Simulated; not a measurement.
# RaBr2 (CdI2 type): response to moved atoms and strain

How does RaBr2 (CdI2 type) push back when it is distorted? Each run changes the relaxed cell in one way. The cell was built by placing the elements on the sites of a structure type; the runs don't test whether it is the stable form.

Computed with an electronic-structure code (DFT PBE with spin–orbit coupling, plane waves, PAW, unless a step's input says otherwise).

### 1 The system as given

Symmetry: P-3m1, No. 164, trigonal system. The conventional cell has a = 5.135 Å, b = 5.135 Å, c = 7.787 Å, α = 90.00°, β = 90.00°, γ = 120.00°. Around Ra (site symmetry -3m) lie 6 Br at 3.34 Å. Br (site symmetry 3m) is surrounded by 3 Ra at 3.34 Å.

As a file:

```cif
data_structure
_symmetry_space_group_name_H-M 'P-3m1'
_symmetry_Int_Tables_number 164
_cell_length_a 5.1350
_cell_length_b 5.1350
_cell_length_c 7.7875
_cell_angle_alpha 90.000
_cell_angle_beta 90.000
_cell_angle_gamma 120.000
_cell_volume 177.83
loop_
_atom_site_label
_atom_site_type_symbol
_atom_site_symmetry_multiplicity
_atom_site_Wyckoff_symbol
_atom_site_fract_x
_atom_site_fract_y
_atom_site_fract_z
_atom_site_occupancy
Ra1 Ra 1 a 0.00000 0.00000 0.00000 1
Br1 Br 2 d 0.33333 0.66667 0.19740 1
```

This cell comes from an earlier session at PBE with spin–orbit coupling: 59.277 Å³/atom at -0.07 GPa, on a 6×6×4 mesh.

The changes: atom 2 (Br) moved 0.2 Å along x; strain e5 = +0.02, atoms carried along.

### 2 Atom 2 (Br) moved 0.2 Å along x

Contents of input.yaml:

```yaml
crystal:
  lattice:
    - [5.1350058292, 0.0, 0.0]
    - [-2.5675029146, 4.4470454967, 0.0]
    - [0.0, 0.0, 7.7874571234]
  atoms:
    - { symbol: Ra, position: [0.0, 0.0, 0.0] }
    - { symbol: Br, position: [0.3722816825, 0.6666666667, 0.1973998109] }
    - { symbol: Br, position: [0.6666666667, 0.3333333333, 0.8026001891] }
basis:
  ecutwfc: 600
  ecutrho_ratio: 5
kpoints:
  mp_grid: { grid: [6, 6, 4] }
hamiltonian:
  xc: pbe
scf:
  occupations: { method: gaussian, width: 0.05 }
output:
  forces: true
  stress: true
  eigenvalues: true
  populations: true
magnetization:
  noncollinear: true
  spin_orbit: true
```

The log of the run:

```text
Warning: RAYON_NUM_THREADS=4 ignored (pool sized by the plan → 4); use --threads N
Engine: dft, x86_64-unknown-linux-gnu
Pseudopotentials: kind: paw_fr
Pseudopotential: Ra, paw, valence charge 20, recommended cutoff 540 eV (normal), Ra.paw
Pseudopotential: Br, paw_fr, valence charge 7, recommended cutoff 420 eV (normal), Br.paw#standard-fr
Functional definition: PBE
  parameter kappa = 0.804
  parameter beta = 0.06672455060314922
  exchange = pbe_x(kappa = kappa, mu = beta*pi^2/3)
  correlation = pbe_c(beta = beta)
non-collinear run that drives no moment, with spin-orbit: no starting moment large enough to seed its density (crystal.atoms[].spin), no starting occupations that ask for one, no magnetisation constraint and no magnetic field, so the semilocal B_xc is pinned to zero
Crystal: 3 atoms, lattice volume = 177.831 Å³
Basis set: ecut = 600 eV, 5953 PW (Γ), exchange–correlation on 96×96×144 points (8 copies of the dense FFT grid, shifted against one another)
Bands: 42, of which v1, the nominal top of the filled ones, is band 34 counted from 1 (33 counted from 0)
Symmetry: 1 space group operations + 1 with time reversal
Magnetic group: BNS 1.2 (UNI 2), of the structure as read, at distance tolerance 5.6e-5 Å
k-points: 76 of 144 (time reversal used)
Projection manifold: j_resolved (fully-relativistic pseudo-atomic orbitals)
Non-local potential: Ra, projectors of the file, resolved by j, some branches' replaced by their own, l = 0: 3, l = 1: 6, l = 2: 6, l = 3: 6
Non-local potential: Br, projectors of the file, l = 0: 2, l = 1: 4, l = 2: 4
PAW form: soft (Blöchl's): semilocal exchange-correlation on the pseudo side does not see the compensation charge
PAW one-centre angular grid: Ra, 590 points (default); XC on 96 Gauss nodes
PAW one-centre angular grid: Br, 110 points (default); XC on 64 Gauss nodes
Initial density: superposition of atomic densities (chi_scale 0.1, normalization cell, long waves kept (reshape's long-wave potential 0.09 eV rms))
Initial wavefunctions: pseudopotential atomic-orbital guess
Functional: x = pbe(κ = 0.804, μ = 0.2195149727645171), c = pbe(β = 0.06672455060314922)
SCF iter   1: F=—  HF=-20938.750010 eV  |F-HF|=—  |Δ(HF+E_count)|=         —  Δρ=3.43e-2  dr2=6.73e0  dr2_m=0.00e0 (ungated)  ethr=3.10e-3  |M|=0.00e0 ∫|m|=0.00e0 μB  |m|>n=0.0e0 m-floor=0.0e0 τ_xc=0.0e0  β_m=0.30  ⟨swp⟩=16.1  Hψ=22094  notcnv=0
preconditioner: auto → Resta (q_TF=auto, 2.071 Å⁻¹)  ε∞=2.6  [insulator: Δε(μ)=3.363 eV  Ē_g=9.703 eV  σ=0.050 eV  W_gap=1.00  n_scr=22 (ndim 8)  ℏωp=12.5 eV  f_vac=0.267  D(μ)=0.00/eV (n_scr^D=0)  ε∞_Penn≈2.6]
spin=Noncollinear: Resta preconditioning applied to the charge; magnetization (m_x, m_y, m_z) channels mix plain (no charge-response kernel on spin).
SCF iter   2: F=—  HF=-20937.148464 eV  |F-HF|=—  |Δ(HF+E_count)|=    1.60e0  Δρ=1.88e-2  dr2=2.22e0  dr2_m=0.00e0 (ungated)  ethr=3.10e-3  |M|=0.00e0 ∫|m|=0.00e0 μB  |m|>n=0.0e0 m-floor=0.0e0 τ_xc=0.0e0  β_m=0.49  ⟨swp⟩=3.4  Hψ=6354  notcnv=0  defer=201
SCF iter   3: F=—  HF=-20936.312639 eV  |F-HF|=—  |Δ(HF+E_count)|=   8.36e-1  Δρ=5.27e-3  dr2=1.29e-1  dr2_m=0.00e0 (ungated)  ethr=3.10e-3  |M|=0.00e0 ∫|m|=0.00e0 μB  |m|>n=0.0e0 m-floor=0.0e0 τ_xc=0.0e0  β_m=0.70  ⟨swp⟩=6.0  Hψ=7418  notcnv=0  defer=208
SCF iter   4: F=—  HF=-20936.285117 eV  |F-HF|=—  |Δ(HF+E_count)|=   2.75e-2  Δρ=1.76e-3  dr2=1.12e-2  dr2_m=0.00e0 (ungated)  ethr=3.80e-4  |M|=0.00e0 ∫|m|=0.00e0 μB  |m|>n=0.0e0 m-floor=0.0e0 τ_xc=0.0e0  β_m=0.82  ⟨swp⟩=5.6  Hψ=7020  notcnv=0  defer=215
SCF iter   5: F=—  HF=-20936.285737 eV  |F-HF|=—  |Δ(HF+E_count)|=   6.20e-4  Δρ=3.24e-4  dr2=3.39e-4  dr2_m=0.00e0 (ungated)  ethr=3.28e-5  |M|=0.00e0 ∫|m|=0.00e0 μB  |m|>n=0.0e0 m-floor=0.0e0 τ_xc=0.0e0  β_m=0.91  ⟨swp⟩=3.4  Hψ=5120  notcnv=0  defer=210
SCF iter   6: F=—  HF=-20936.286238 eV  |F-HF|=—  |Δ(HF+E_count)|=   5.01e-4  Δρ=8.14e-5  dr2=1.49e-5  dr2_m=0.00e0 (ungated)  ethr=9.98e-7  |M|=0.00e0 ∫|m|=0.00e0 μB  |m|>n=0.0e0 m-floor=0.0e0 τ_xc=0.0e0  β_m=0.96  ⟨swp⟩=2.0  Hψ=4926  notcnv=0  defer=210
SCF iter   7: F=—  HF=-20936.286349 eV  |F-HF|=—  |Δ(HF+E_count)|=   1.12e-4  Δρ=2.08e-5  dr2=1.02e-6  dr2_m=0.00e0 (ungated)  ethr=4.39e-8  |M|=0.00e0 ∫|m|=0.00e0 μB  |m|>n=0.0e0 m-floor=0.0e0 τ_xc=0.0e0  β_m=0.94  ⟨swp⟩=2.5  Hψ=5670  notcnv=0  defer=210
SCF iter   8: F=-20936.286350 eV  HF=-20936.286350 eV  |F-HF|=2.78e-8  |Δ(HF+E_count)|=   7.27e-7  Δρ=5.81e-6  dr2=8.88e-8  dr2_m=0.00e0 (ungated)  ethr=2.94e-10  |M|=0.00e0 ∫|m|=0.00e0 μB  |m|>n=0.0e0 m-floor=0.0e0 τ_xc=0.0e0  ⟨swp⟩=18.0  Hψ=22748  notcnv=0
SCF 1 converged in 8 iterations: F = -20936.286350 eV  dr2 = 8.88e-8
SCF converged after 8 iterations
Magnetization: |M| = 0.0000 μB,  M = (+0.0000, +0.0000, +0.0000) μB
Absolute magnetization: 0.0000 μB (∫|m|)
  site 0: m = (+0.0000, +0.0000, +0.0000) μB, |m| = 0.0000 μB  (R = 1.32 Å)
  site 1: m = (+0.0000, +0.0000, +0.0000) μB, |m| = 0.0000 μB  (R = 1.32 Å)
  site 2: m = (+0.0000, +0.0000, +0.0000) μB, |m| = 0.0000 μB  (R = 1.38 Å)
Free energy (F): -20936.286350 eV
Harris-Foulkes:  -20936.286350 eV  (|F-HF|=2.78e-8)
Internal energy: -20936.286350 eV  (E = F + TS)
E sigma→0 (E₀):  -20936.286350 eV
Fermi energy:    2.355540 eV
--- Per-component energies (eV) ---
  E_band       = -774.616430
  E_kinetic    = 593.031188
  E_local      = -5211.632455  (includes V_loc(G=0)·N_el)
  E_nonlocal   = 630.259042
  E_hartree    = 2033.013589
  E_xc         = -1129.201801
  E_vxc        = -403.710710  (∫ρ·V_xc dr)
  E_paw        = -15924.129447  (= ΣΔE_a)
  E_vpaw       = -448.586417  (= ΣTr[D̂ρ^β])
  E_aug_tail   = 0.000222  (compensation charges beyond the density's cutoff)
  E_ewald      = -1927.626688
  E_smearing   = -0.000000  (= −TS)
  E_closure    = -0.000000  (closes the sum)
  Σ components = -20936.286350   (vs F -20936.286350, Δ=0.00e0)
--- Forces (eV/Å), atoms counted from 1 ---
  atom   1  Ra     0.26713263     0.06699580    -0.07137886
  atom   2  Br    -0.34641405    -0.06784607     0.07036337
  atom   3  Br     0.07955098     0.00086244     0.00093042
  max |Σ_I F_I| component: 2.70e-4 eV/Å
--- Stress (GPa, compression-positive) ---
        0.089461       0.351771      -0.589820
        0.351771      -0.006831      -0.095536
       -0.589820      -0.095536       0.053552
  P = ⅓ Tr σ = 0.0454 GPa (0.454 kbar)
--- Band table (eV; the first three rows and the last of 76) ---
  k-point 0: bands = ["-64.3765", "-64.3765", "-64.3570", "-64.3570", "-58.8338", "-58.8338", "-58.8219", "-58.8219", "-58.8068", "-58.8068", "-27.0797", "-27.0797", "-13.2005", "-13.2005", "-12.2253", "-12.2253", "-12.0661", "-12.0661", "-7.5489", "-7.5489", "-7.4684", "-7.4684", "-1.0959", "-1.0959", "-0.7412", "-0.7412", "-0.6673", "-0.6673", "-0.3675", "-0.3675", "0.1475", "0.1475", "0.2223", "0.2223", "4.4886", "4.4886", "6.0965", "6.0965", "6.2433", "6.2433", "6.9998", "6.9998"]
  k-point 1: bands = ["-64.3765", "-64.3765", "-64.3570", "-64.3570", "-58.8338", "-58.8338", "-58.8219", "-58.8219", "-58.8068", "-58.8068", "-27.0797", "-27.0797", "-13.2007", "-13.2007", "-12.2238", "-12.2228", "-12.0684", "-12.0674", "-7.5489", "-7.5489", "-7.4685", "-7.4685", "-1.0796", "-1.0761", "-0.7225", "-0.7180", "-0.6602", "-0.6558", "-0.3852", "-0.3834", "0.1101", "0.1126", "0.1909", "0.1920", "4.7354", "4.7380", "6.0796", "6.0806", "6.2238", "6.2259", "6.7115", "6.7177"]
  k-point 2: bands = ["-64.3765", "-64.3765", "-64.3570", "-64.3570", "-58.8337", "-58.8337", "-58.8219", "-58.8219", "-58.8068", "-58.8068", "-27.0797", "-27.0797", "-13.2009", "-13.2009", "-12.2213", "-12.2213", "-12.0698", "-12.0698", "-7.5489", "-7.5489", "-7.4685", "-7.4685", "-1.0598", "-1.0598", "-0.6991", "-0.6991", "-0.6399", "-0.6399", "-0.4080", "-0.4080", "0.0587", "0.0587", "0.1761", "0.1761", "5.1086", "5.1086", "6.0650", "6.0650", "6.1970", "6.1970", "6.2516", "6.2516"]
  k-point 75: bands = ["-64.3765", "-64.3765", "-64.3570", "-64.3570", "-58.8337", "-58.8337", "-58.8219", "-58.8219", "-58.8068", "-58.8068", "-27.0741", "-27.0741", "-13.2816", "-13.2816", "-12.1746", "-12.1746", "-12.0831", "-12.0831", "-7.6880", "-7.6880", "-7.4870", "-7.4870", "-1.1597", "-1.1597", "-0.6034", "-0.6034", "-0.4109", "-0.4109", "-0.2617", "-0.2617", "-0.1125", "-0.1125", "0.2140", "0.2140", "5.6377", "5.6377", "6.6485", "6.6485", "7.0929", "7.0929", "7.1990", "7.1990"]
--- Löwdin populations: 3 sites ---
  site symbol       q [e]
     0     Ra     18.3422
     1     Br      7.7229
     2     Br      7.7225
  spilling = 0.006248 (of n_electrons = 34.000000)
```

Run time: 96 s. Hardware: 4 threads of an x86-64 CPU, shared host; peak memory 3.1 GiB.

This gives: volume 59.277 Å³/atom, pressure 0.05 GPa, mesh gap 4.27 eV.

Forces on the atoms, as numbers:

```tsv
atom	x (eV/Å)	y (eV/Å)	z (eV/Å)
Ra1	0.267	0.067	-0.071
Br2	-0.346	-0.068	0.070
Br3	0.080	0.001	0.001
```

### 3 Strain e5 = +0.02, atoms carried along

Contents of input.yaml:

```yaml
crystal:
  lattice:
    - [5.1350058292, 0.0, 0.0513500583]
    - [-2.5675029146, 4.4470454967, -0.0256750291]
    - [0.0778745712, 0.0, 7.7874571234]
  atoms:
    - { symbol: Ra, position: [0.0, 0.0, 0.0] }
    - { symbol: Br, position: [0.3333333333, 0.6666666667, 0.1973998109] }
    - { symbol: Br, position: [0.6666666667, 0.3333333333, 0.8026001891] }
basis:
  ecutwfc: 600
  ecutrho_ratio: 5
kpoints:
  mp_grid: { grid: [6, 6, 4] }
hamiltonian:
  xc: pbe
scf:
  occupations: { method: gaussian, width: 0.05 }
output:
  forces: true
  stress: true
  eigenvalues: true
  populations: true
magnetization:
  noncollinear: true
  spin_orbit: true
```

The log of the run:

```text
Warning: RAYON_NUM_THREADS=4 ignored (pool sized by the plan → 4); use --threads N
Engine: dft, x86_64-unknown-linux-gnu
Pseudopotentials: kind: paw_fr
Pseudopotential: Ra, paw, valence charge 20, recommended cutoff 540 eV (normal), Ra.paw
Pseudopotential: Br, paw_fr, valence charge 7, recommended cutoff 420 eV (normal), Br.paw#standard-fr
Functional definition: PBE
  parameter kappa = 0.804
  parameter beta = 0.06672455060314922
  exchange = pbe_x(kappa = kappa, mu = beta*pi^2/3)
  correlation = pbe_c(beta = beta)
non-collinear run that drives no moment, with spin-orbit: no starting moment large enough to seed its density (crystal.atoms[].spin), no starting occupations that ask for one, no magnetisation constraint and no magnetic field, so the semilocal B_xc is pinned to zero
Crystal: 3 atoms, lattice volume = 177.814 Å³
Basis set: ecut = 600 eV, 5933 PW (Γ), exchange–correlation on 96×96×144 points (8 copies of the dense FFT grid, shifted against one another)
Bands: 42, of which v1, the nominal top of the filled ones, is band 34 counted from 1 (33 counted from 0)
Symmetry: 2 space group operations + 2 with time reversal
Magnetic group: BNS 2.5 (UNI 5), of the structure as read, at distance tolerance 5.6e-5 Å
k-points: 76 of 144
Projection manifold: j_resolved (fully-relativistic pseudo-atomic orbitals)
Non-local potential: Ra, projectors of the file, resolved by j, some branches' replaced by their own, l = 0: 3, l = 1: 6, l = 2: 6, l = 3: 6
Non-local potential: Br, projectors of the file, l = 0: 2, l = 1: 4, l = 2: 4
PAW form: soft (Blöchl's): semilocal exchange-correlation on the pseudo side does not see the compensation charge
PAW one-centre angular grid: Ra, 590 points (default); XC on 96 Gauss nodes
PAW one-centre angular grid: Br, 110 points (default); XC on 64 Gauss nodes
Initial density: superposition of atomic densities (chi_scale 0.1, normalization cell, long waves kept (reshape's long-wave potential 0.09 eV rms))
Initial wavefunctions: pseudopotential atomic-orbital guess
Functional: x = pbe(κ = 0.804, μ = 0.2195149727645171), c = pbe(β = 0.06672455060314922)
SCF iter   1: F=—  HF=-20938.772652 eV  |F-HF|=—  |Δ(HF+E_count)|=         —  Δρ=3.43e-2  dr2=6.73e0  dr2_m=0.00e0 (ungated)  ethr=3.10e-3  |M|=0.00e0 ∫|m|=0.00e0 μB  |m|>n=0.0e0 m-floor=0.0e0 τ_xc=0.0e0  β_m=0.30  ⟨swp⟩=15.7  Hψ=10886  notcnv=0
preconditioner: auto → Resta (q_TF=auto, 2.071 Å⁻¹)  ε∞=2.6  [insulator: Δε(μ)=3.391 eV  Ē_g=9.704 eV  σ=0.050 eV  W_gap=1.00  n_scr=22 (ndim 8)  ℏωp=12.5 eV  f_vac=0.267  D(μ)=0.00/eV (n_scr^D=0)  ε∞_Penn≈2.6]
spin=Noncollinear: Resta preconditioning applied to the charge; magnetization (m_x, m_y, m_z) channels mix plain (no charge-response kernel on spin).
SCF iter   2: F=—  HF=-20937.174915 eV  |F-HF|=—  |Δ(HF+E_count)|=    1.60e0  Δρ=1.87e-2  dr2=2.20e0  dr2_m=0.00e0 (ungated)  ethr=3.10e-3  |M|=0.00e0 ∫|m|=0.00e0 μB  |m|>n=0.0e0 m-floor=0.0e0 τ_xc=0.0e0  β_m=0.49  ⟨swp⟩=3.4  Hψ=3165  notcnv=0  defer=210
SCF iter   3: F=—  HF=-20936.346314 eV  |F-HF|=—  |Δ(HF+E_count)|=   8.29e-1  Δρ=5.28e-3  dr2=1.32e-1  dr2_m=0.00e0 (ungated)  ethr=3.10e-3  |M|=0.00e0 ∫|m|=0.00e0 μB  |m|>n=0.0e0 m-floor=0.0e0 τ_xc=0.0e0  β_m=0.69  ⟨swp⟩=6.0  Hψ=3682  notcnv=0  defer=212
SCF iter   4: F=—  HF=-20936.317404 eV  |F-HF|=—  |Δ(HF+E_count)|=   2.89e-2  Δρ=1.80e-3  dr2=1.18e-2  dr2_m=0.00e0 (ungated)  ethr=3.89e-4  |M|=0.00e0 ∫|m|=0.00e0 μB  |m|>n=0.0e0 m-floor=0.0e0 τ_xc=0.0e0  β_m=0.82  ⟨swp⟩=5.4  Hψ=3443  notcnv=0  defer=218
SCF iter   5: F=—  HF=-20936.317908 eV  |F-HF|=—  |Δ(HF+E_count)|=   5.04e-4  Δρ=3.29e-4  dr2=3.52e-4  dr2_m=0.00e0 (ungated)  ethr=3.47e-5  |M|=0.00e0 ∫|m|=0.00e0 μB  |m|>n=0.0e0 m-floor=0.0e0 τ_xc=0.0e0  β_m=0.91  ⟨swp⟩=3.2  Hψ=2569  notcnv=0  defer=210
SCF iter   6: F=—  HF=-20936.318414 eV  |F-HF|=—  |Δ(HF+E_count)|=   5.06e-4  Δρ=8.18e-5  dr2=1.49e-5  dr2_m=0.00e0 (ungated)  ethr=1.03e-6  |M|=0.00e0 ∫|m|=0.00e0 μB  |m|>n=0.0e0 m-floor=0.0e0 τ_xc=0.0e0  β_m=0.95  ⟨swp⟩=2.0  Hψ=2470  notcnv=0  defer=208
SCF iter   7: F=—  HF=-20936.318526 eV  |F-HF|=—  |Δ(HF+E_count)|=   1.12e-4  Δρ=1.95e-5  dr2=9.43e-7  dr2_m=0.00e0 (ungated)  ethr=4.39e-8  |M|=0.00e0 ∫|m|=0.00e0 μB  |m|>n=0.0e0 m-floor=0.0e0 τ_xc=0.0e0  β_m=0.95  ⟨swp⟩=2.4  Hψ=2798  notcnv=0  defer=208
SCF iter   8: F=-20936.318527 eV  HF=-20936.318527 eV  |F-HF|=3.57e-8  |Δ(HF+E_count)|=   7.67e-7  Δρ=5.09e-6  dr2=7.44e-8  dr2_m=0.00e0 (ungated)  ethr=2.94e-10  |M|=0.00e0 ∫|m|=0.00e0 μB  |m|>n=0.0e0 m-floor=0.0e0 τ_xc=0.0e0  ⟨swp⟩=17.8  Hψ=10833  notcnv=0
SCF 1 converged in 8 iterations: F = -20936.318527 eV  dr2 = 7.44e-8
SCF converged after 8 iterations
Magnetization: |M| = 0.0000 μB,  M = (+0.0000, +0.0000, +0.0000) μB
Absolute magnetization: 0.0000 μB (∫|m|)
  site 0: m = (+0.0000, +0.0000, +0.0000) μB, |m| = 0.0000 μB  (R = 1.37 Å)
  site 1: m = (+0.0000, +0.0000, +0.0000) μB, |m| = 0.0000 μB  (R = 1.37 Å)
  site 2: m = (+0.0000, +0.0000, +0.0000) μB, |m| = 0.0000 μB  (R = 1.37 Å)
Free energy (F): -20936.318527 eV
Harris-Foulkes:  -20936.318527 eV  (|F-HF|=3.57e-8)
Internal energy: -20936.318527 eV  (E = F + TS)
E sigma→0 (E₀):  -20936.318527 eV
Fermi energy:    2.350117 eV
--- Per-component energies (eV) ---
  E_band       = -774.719251
  E_kinetic    = 592.854539
  E_local      = -5207.727017  (includes V_loc(G=0)·N_el)
  E_nonlocal   = 630.211707
  E_hartree    = 2031.077632
  E_xc         = -1129.140186
  E_vxc        = -403.630918  (∫ρ·V_xc dr)
  E_paw        = -15924.121806  (= ΣΔE_a)
  E_vpaw       = -448.578125  (= ΣTr[D̂ρ^β])
  E_aug_tail   = 0.000222  (compensation charges beyond the density's cutoff)
  E_ewald      = -1929.473619
  E_smearing   = -0.000000  (= −TS)
  E_closure    = 0.000000  (closes the sum)
  Σ components = -20936.318527   (vs F -20936.318527, Δ=0.00e0)
--- Forces (eV/Å), atoms counted from 1 ---
  atom   1  Ra     0.00000000     0.00000000     0.00000000
  atom   2  Br    -0.06390761    -0.00153752    -0.00246976
  atom   3  Br     0.06390761     0.00153752     0.00246976
  max |Σ_I F_I| component: 0.00e0 eV/Å
--- Stress (GPa, compression-positive) ---
       -0.072256       0.106112      -0.175778
        0.106112      -0.079475      -0.003350
       -0.175778      -0.003350      -0.051396
  P = ⅓ Tr σ = -0.0677 GPa (-0.677 kbar)
--- Band table (eV; the first three rows and the last of 76) ---
  k-point 0: bands = ["-64.3873", "-64.3873", "-64.3692", "-64.3692", "-58.8438", "-58.8438", "-58.8341", "-58.8341", "-58.8187", "-58.8187", "-27.0874", "-27.0874", "-13.1973", "-13.1973", "-12.2182", "-12.2182", "-12.0665", "-12.0665", "-7.5472", "-7.5472", "-7.4756", "-7.4756", "-1.0923", "-1.0923", "-0.7295", "-0.7295", "-0.6795", "-0.6795", "-0.3658", "-0.3658", "0.1735", "0.1735", "0.2018", "0.2018", "4.4968", "4.4968", "6.1369", "6.1369", "6.1830", "6.1830", "7.0229", "7.0229"]
  k-point 1: bands = ["-64.3873", "-64.3873", "-64.3692", "-64.3692", "-58.8438", "-58.8438", "-58.8341", "-58.8341", "-58.8187", "-58.8187", "-27.0874", "-27.0874", "-13.1975", "-13.1975", "-12.2161", "-12.2161", "-12.0684", "-12.0684", "-7.5471", "-7.5471", "-7.4756", "-7.4756", "-1.0745", "-1.0745", "-0.7032", "-0.7032", "-0.6750", "-0.6750", "-0.3827", "-0.3827", "0.1304", "0.1304", "0.1773", "0.1773", "4.7480", "4.7480", "6.1199", "6.1199", "6.1650", "6.1650", "6.7191", "6.7191"]
  k-point 2: bands = ["-64.3873", "-64.3873", "-64.3692", "-64.3692", "-58.8438", "-58.8438", "-58.8341", "-58.8341", "-58.8187", "-58.8187", "-27.0874", "-27.0874", "-13.1977", "-13.1977", "-12.2141", "-12.2141", "-12.0704", "-12.0704", "-7.5471", "-7.5471", "-7.4756", "-7.4756", "-1.0567", "-1.0567", "-0.6789", "-0.6789", "-0.6592", "-0.6592", "-0.4065", "-0.4065", "0.0692", "0.0692", "0.1701", "0.1701", "5.1284", "5.1284", "6.1042", "6.1042", "6.1487", "6.1487", "6.2352", "6.2352"]
  k-point 75: bands = ["-64.3873", "-64.3873", "-64.3692", "-64.3692", "-58.8438", "-58.8438", "-58.8341", "-58.8341", "-58.8187", "-58.8187", "-27.0817", "-27.0817", "-13.2848", "-13.2848", "-12.1538", "-12.1538", "-12.0951", "-12.0951", "-7.6880", "-7.6880", "-7.4865", "-7.4865", "-1.1493", "-1.1493", "-0.5545", "-0.5545", "-0.3885", "-0.3885", "-0.2732", "-0.2732", "-0.1087", "-0.1087", "0.1836", "0.1836", "5.6090", "5.6090", "6.6564", "6.6564", "7.1018", "7.1018", "7.1576", "7.1576"]
--- Löwdin populations: 3 sites ---
  site symbol       q [e]
     0     Ra     18.3435
     1     Br      7.7228
     2     Br      7.7228
  spilling = 0.006202 (of n_electrons = 34.000000)
```

Wall time 68 s (4 threads of an x86-64 CPU, shared host); peak memory 2.8 GiB.

Read off: volume 59.271 Å³/atom, pressure -0.07 GPa, gap on the mesh 4.29 eV.

Forces on the atoms, as numbers:

```tsv
atom	x (eV/Å)	y (eV/Å)	z (eV/Å)
Br2	-0.064	-0.002	-0.002
Br3	0.064	0.002	0.002
```

### 4 The distortions side by side

| change | change of free energy (meV/atom) | largest force (eV/Å) | largest change of stress (GPa) |
| --- | --- | --- | --- |
| atom 2 (Br) moved 0.2 Å along x | 11.37 | 0.360 | 0.59 |
| strain e5 = +0.02, atoms carried along | 0.65 | 0.064 | 0.18 |

Moving atom 2 by 0.20 Å meets a restoring force of 0.346 eV/Å along the move, a force constant of about 1.7 eV/Å². The strain e5 = +0.02 changes that stress component by -0.18 GPa (compression positive), a ratio of 9 GPa; that is a secant over a finite strain with the atoms carried along, not the elastic constant. Not one of these changes lowers the energy. No dispersion term is included, so distances between weakly bound layers or units are the least certain numbers.
